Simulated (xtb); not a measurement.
# CH5B2FS (SMILES BSCBF) at 3 levels

Wanted: a comparison of 3 runs (GFN2-xTB, GFN0-xTB, GFN1-xTB) of CH5B2FS. 

Program for the calculation: xtb 6.7.1.

2 further runs of the same task are left out: 1 that didn't finish, 1 set aside as unsound or not needed.

## 1. The system as given

CH5B2FS: 10 atoms, total charge 0, spin state singlet. SMILES: `BSCBF`. Geometry: relaxed at GFN2-xTB. This is one conformer, not always the lowest.

Bond lengths: B1–S2 1.743 Å, S2–C3 1.854 Å, C3–B4 1.580 Å, B4–F5 1.308 Å, B1–H6 1.166 Å, B1–H7 1.168 Å, C3–H8 1.090 Å, C3–H9 1.092 Å, B4–H10 1.175 Å. Some angles: B1–S2–C3 103.8°, S2–C3–B4 115.3°, C3–B4–F5 121.0°, S2–B1–H6 116.7°, S2–B1–H7 120.7°, S2–C3–H8 106.8°, S2–C3–H9 106.5°, B4–C3–H8 111.9°, B4–C3–H9 108.8°, C3–B4–H10 122.1°.

## 2. Energy and forces at GFN2-xTB (run 1)

input.inp reads:

```
$chrg 0
$spin 0
$end
```

struc.xyz reads:

```xyz
10
start
B     -0.01433000     1.24585000     1.87833000
S     -0.81368000     0.93847000     0.35994000
C      0.06747000    -0.54928000    -0.30955000
B     -0.14298000    -0.82290000    -1.85151000
F     -0.50082000     0.13748000    -2.66397000
H     -0.41064000     2.14460000     2.50705000
H      0.87320000     0.57395000     2.23286000
H     -0.23999000    -1.39889000     0.29985000
H      1.13150000    -0.39116000    -0.12180000
H      0.05027000    -1.87813000    -2.33119000
```

Run with:

```bash
$ xtb --grad --json --input input.inp --parallel 1 -- struc.xyz > run.log 2> xtb.err
```

Standard output:

```text
* xtb version 6.7.1
[...]
          :  # basis functions                  31          :
[...]
          :  # electrons                        28          :
[...]
          :  Hamiltonian                  GFN2-xTB          :
[...]
          :  net charge                          0          :
          :  unpaired electrons                  0          :
[...]
   *** convergence criteria satisfied after 13 iterations ***
[...]
         ::                     SUMMARY                     ::
         :::::::::::::::::::::::::::::::::::::::::::::::::::::
         :: total energy             -15.188497736851 Eh    ::
         :: gradient norm              0.000568199754 Eh/a0 ::
         :: HOMO-LUMO gap              3.612881307982 eV    ::
         ::.................................................::
         :: SCC energy               -15.306001525261 Eh    ::
         :: -> isotropic ES            0.055496549298 Eh    ::
         :: -> anisotropic ES          0.003388888087 Eh    ::
         :: -> anisotropic XC          0.001005427878 Eh    ::
         :: -> dispersion             -0.005288602779 Eh    ::
         :: repulsion energy           0.117503788410 Eh    ::
         :: add. restraining           0.000000000000 Eh    ::
         :: total charge               0.000000000000 e     ::
         :::::::::::::::::::::::::::::::::::::::::::::::::::::
[...]
        14        2.0000           -0.3913967             -10.6504 (HOMO)
        15                         -0.2586257              -7.0376 (LUMO)
[...]
     #   Z          covCN         q      C6AA      α(0)
     1   5 B        2.781     0.253    17.549     7.004
     2  16 S        1.877    -0.163   147.931    20.471
     3   6 C        3.713    -0.110    22.739     6.814
     4   5 B        2.568     0.378    16.761     6.997
     5   9 F        0.722    -0.226    11.516     4.008
     6   1 H        0.940    -0.092     5.273     3.590
     7   1 H        0.940    -0.104     5.681     3.726
     8   1 H        0.925     0.060     2.198     2.318
     9   1 H        0.924     0.072     2.066     2.248
    10   1 H        0.937    -0.069     4.583     3.347
[...]
     #   Z sym  total        # sym  WBO       # sym  WBO       # sym  WBO
 ---------------------------------------------------------------------------
     1   5 B    3.367 --     2 S    1.389     7 H    0.979     6 H    0.976
     2  16 S    2.396 --     1 B    1.389     3 C    0.969
     3   6 C    3.960 --     4 B    1.024     2 S    0.969     8 H    0.964
                             9 H    0.942
     4   5 B    3.226 --     5 F    1.175     3 C    1.024    10 H    0.959
     5   9 F    1.236 --     4 B    1.175
     6   1 H    0.991 --     1 B    0.976
     7   1 H    0.989 --     1 B    0.979
     8   1 H    0.996 --     3 C    0.964
     9   1 H    0.995 --     3 C    0.942
    10   1 H    0.995 --     4 B    0.959
 ---------------------------------------------------------------------------
[...]
molecular dipole:
                 x           y           z       tot (Debye)
 q only:        0.362      -0.676       0.119
   full:        0.610      -0.760       0.301       2.593
molecular quadrupole (traceless):
[...]
          | TOTAL ENERGY              -15.188497736851 Eh   |
          | GRADIENT NORM               0.000568199754 Eh/α |
          | HOMO-LUMO GAP               3.612881307982 eV   |
           -------------------------------------------------
[...]
```

Standard error:

```text
normal termination of xtb
```

Run time: 0.029 s. Hardware: 1 thread of Intel Xeon 6975P-C (Granite Rapids), shared host.

## 3. Energy and forces at GFN0-xTB (run 2)

.CHRG reads:

```
0
```

.UHF reads:

```
0
```

start.xyz reads:

```xyz
10
CH5B2FS
B     -0.01433000     1.24585000     1.87833000
S     -0.81368000     0.93847000     0.35994000
C      0.06747000    -0.54928000    -0.30955000
B     -0.14298000    -0.82290000    -1.85151000
F     -0.50082000     0.13748000    -2.66397000
H     -0.41064000     2.14460000     2.50705000
H      0.87320000     0.57395000     2.23286000
H     -0.23999000    -1.39889000     0.29985000
H      1.13150000    -0.39116000    -0.12180000
H      0.05027000    -1.87813000    -2.33119000
```

Run with:

```bash
$ xtb start.xyz --grad --gfn 0 > xtb.out 2> xtb.err
```

Standard output, cut to the lines that bear on the results:

```text
* xtb version 6.7.1
[...]
          :  # basis functions                  36          :
[...]
          :  # electrons                        28          :
[...]
 Zeroth order Hamiltonian       ...        0 min,  0.000 sec ( 11.709%)
[...]
         ::                     SUMMARY                     ::
         :::::::::::::::::::::::::::::::::::::::::::::::::::::
         :: total energy             -14.721982621753 Eh    ::
         :: gradient norm              0.052793914204 Eh/a0 ::
         :: HOMO-LUMO gap              4.707138520532 eV    ::
         ::.................................................::
         :: H0 energy                -14.817695004756 Eh    ::
         :: repulsion energy           0.149117984299 Eh    ::
         :: electrostat energy        -0.029913651621 Eh    ::
         :: -> Gsolv                   0.000000000000 Eh    ::
         ::    -> Gsasa                0.000000000000 Eh    ::
         ::    -> Gshift               0.000000000000 Eh    ::
         :: dispersion energy         -0.002310843579 Eh    ::
         :: short-range corr.         -0.021181106097 Eh    ::
         :: add. restraining           0.000000000000 Eh    ::
         :: total charge              -0.000000000000 e     ::
         :::::::::::::::::::::::::::::::::::::::::::::::::::::
[...]
        14        2.0000           -0.4137547             -11.2588 (HOMO)
        15                         -0.2407706              -6.5517 (LUMO)
[...]
          | TOTAL ENERGY              -14.721982621753 Eh   |
          | GRADIENT NORM               0.052793914204 Eh/α |
          | HOMO-LUMO GAP               4.707138520532 eV   |
           -------------------------------------------------
[...]
```

Standard error:

```text
normal termination of xtb
```

Wall time 0.026 s (1 thread of Intel Xeon 6975P-C (Granite Rapids), shared host).

## 4. Energy and gradient at GFN1-xTB (run 3)

start.xyz reads:

```xyz
10

B     -0.014330     1.245850     1.878330
S     -0.813680     0.938470     0.359940
C      0.067470    -0.549280    -0.309550
B     -0.142980    -0.822900    -1.851510
F     -0.500820     0.137480    -2.663970
H     -0.410640     2.144600     2.507050
H      0.873200     0.573950     2.232860
H     -0.239990    -1.398890     0.299850
H      1.131500    -0.391160    -0.121800
H      0.050270    -1.878130    -2.331190
```

Run with:

```bash
$ xtb start.xyz --grad --gfn 1 --json -u 0 -P 1 | tee run.log
```

Standard output:

```text
* xtb version 6.7.1
[...]
          :  # basis functions                  36          :
[...]
          :  # electrons                        28          :
[...]
          :  Hamiltonian                  GFN1-xTB          :
[...]
          :  net charge                          0          :
          :  unpaired electrons                  0          :
[...]
   *** convergence criteria satisfied after 11 iterations ***
[...]
         ::                     SUMMARY                     ::
         :::::::::::::::::::::::::::::::::::::::::::::::::::::
         :: total energy             -16.469110150200 Eh    ::
         :: gradient norm              0.035795531527 Eh/a0 ::
         :: HOMO-LUMO gap              4.575096008057 eV    ::
         ::.................................................::
         :: SCC energy               -16.601727267412 Eh    ::
         :: -> electrostatic           0.020243391075 Eh    ::
         :: repulsion energy           0.135700164505 Eh    ::
         :: dispersion energy         -0.003083047293 Eh    ::
         :: halogen bond corr.         0.000000000000 Eh    ::
         :: add. restraining           0.000000000000 Eh    ::
         :: total charge              -0.000000000000 e     ::
         :::::::::::::::::::::::::::::::::::::::::::::::::::::
[...]
        14        2.0000           -0.4310705             -11.7300 (HOMO)
        15                         -0.2629388              -7.1549 (LUMO)
[...]
     #   Z sym  total        # sym  WBO       # sym  WBO       # sym  WBO
 ---------------------------------------------------------------------------
     1   5 B    3.372 --     2 S    1.416     7 H    0.963     6 H    0.962
     2  16 S    2.410 --     1 B    1.416     3 C    0.945
     3   6 C    3.967 --     4 B    1.017     8 H    0.972     9 H    0.952
                             2 S    0.945
     4   5 B    3.131 --     5 F    1.107     3 C    1.017    10 H    0.942
     5   9 F    1.178 --     4 B    1.107
     6   1 H    1.000 --     1 B    0.962
     7   1 H    0.995 --     1 B    0.963
     8   1 H    1.013 --     3 C    0.972
     9   1 H    1.008 --     3 C    0.952
    10   1 H    0.999 --     4 B    0.942
 ---------------------------------------------------------------------------
[...]
          | TOTAL ENERGY              -16.469110150200 Eh   |
          | GRADIENT NORM               0.035795531527 Eh/α |
          | HOMO-LUMO GAP               4.575096008057 eV   |
           -------------------------------------------------
[...]
```

Standard error:

```text
normal termination of xtb
```

Run time: 0.029 s. Hardware: 1 thread of Intel Xeon 6975P-C (Granite Rapids), shared host.

## 5. Overview of the runs

```csv
run,level,energy (Eh),dipole moment (D),HOMO energy (eV),LUMO energy (eV),wall time
1,GFN2-xTB,-15.188498,2.59,-10.65,-7.04,0.029 s
2,GFN0-xTB,-14.721983,2.63,-11.26,-6.55,0.026 s
3,GFN1-xTB,-16.469110,1.92,-11.73,-7.15,0.029 s
```

## 6. Outcome

| quantity | value |
| --- | --- |
| run 3: total energy | -16.46911 Eh |
| run 3: dipole moment | 1.92 D |
| run 3: HOMO energy | -11.73 eV |
| run 3: LUMO energy | -7.15 eV |
| run 3: HOMO–LUMO gap | 4.58 eV |
| run 3: dispersion energy | -8.09 kJ/mol |
| run 3: largest force on an atom | 1.211 eV/Å |

**Reading.** The dipole moment (its size) runs from 1.92 D (GFN1-xTB) to 2.63 D (GFN0-xTB). The HOMO–LUMO gap runs from 3.61 eV (GFN2-xTB) to 4.71 eV (GFN0-xTB). Force-field and semi-empirical energies have zeros of their own, so their totals don't compare. All runs together took 0.084 s, the longest 0.029 s.
